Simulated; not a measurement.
# C2H6LiO: the cost of one run

Program: an electronic-structure code. Level of theory: the levels named in each step. These are calculated values, not measurements.

### Step 1. The starting structure

Bond lengths: C1–O2 1.395 Å, O2–C3 1.395 Å, C1–Li4 2.401 Å, O2–Li4 2.013 Å, C3–Li4 2.399 Å, C1–H5 1.095 Å, C1–H6 1.087 Å, C1–H7 1.107 Å, C3–H8 1.095 Å, C3–H9 1.087 Å, C3–H10 1.107 Å. Angles (14 of 26 angles, heavy atoms first): C1–O2–C3 111.2°, C1–O2–Li4 87.6°, C3–O2–Li4 87.5°, O2–C1–Li4 56.9°, O2–C3–Li4 57.0°, C1–Li4–O2 35.5°, C1–Li4–C3 57.3°, O2–Li4–C3 35.5°, O2–C1–H5 111.6°, O2–C1–H6 107.8°, O2–C1–H7 111.0°, Li4–C1–H5 145.7°, Li4–C1–H6 104.9°, Li4–C1–H7 58.2°.

Structure file:

```xyz
10

C    -1.1441   -0.1459    0.3914
O    -0.0698    0.5113   -0.2083
C     0.7785   -0.3902   -0.8515
Li    0.9761    0.1602    1.4750
H    -1.7120   -0.7364   -0.3356
H    -1.7934    0.6084    0.8291
H    -0.7971   -0.8209    1.1966
H     0.2426   -0.9848   -1.5991
H     1.5631    0.1818   -1.3408
H     1.2479   -1.0808   -0.1254
```

### Step 2. A rough first relaxation, PBE-D4/def2-SVP

input.yaml reads:

```yaml
crystal:
  periodic: [false, false, false]
  atoms:
    - { symbol: C, position_ang: [-1.14407, -0.14588, 0.39143] }
    - { symbol: O, position_ang: [-0.06985, 0.51133, -0.20826] }
    - { symbol: C, position_ang: [0.77854, -0.39022, -0.85147] }
    - { symbol: Li, position_ang: [0.97608, 0.1602, 1.47502] }
    - { symbol: H, position_ang: [-1.712, -0.73636, -0.33557] }
    - { symbol: H, position_ang: [-1.79344, 0.60841, 0.82914] }
    - { symbol: H, position_ang: [-0.79709, -0.82094, 1.19662] }
    - { symbol: H, position_ang: [0.24256, -0.98476, -1.59912] }
    - { symbol: H, position_ang: [1.56312, 0.18183, -1.34076] }
    - { symbol: H, position_ang: [1.24792, -1.08083, -0.1254] }
magnetization:
  spin_polarized: true
  initial_magnetization: 2
total_charge: 1
basis:
  gaussian: { orbitals: def2-SVP }
hamiltonian:
  xc: pbe
  dispersion: d4
relax:
  f_tol: 0.03
  max_steps: 200
```

Command:

```console
$ dft run input.yaml --threads 4 --pin off --max-ram 10240MiB --backend cpu --events-out ev --progress --plain --runs-dir out
```

Q: Estimate wall time and peak memory on 4 threads of Arm Neoverse N1, shared host.

About 33 s, with a peak of 0.16 GiB.
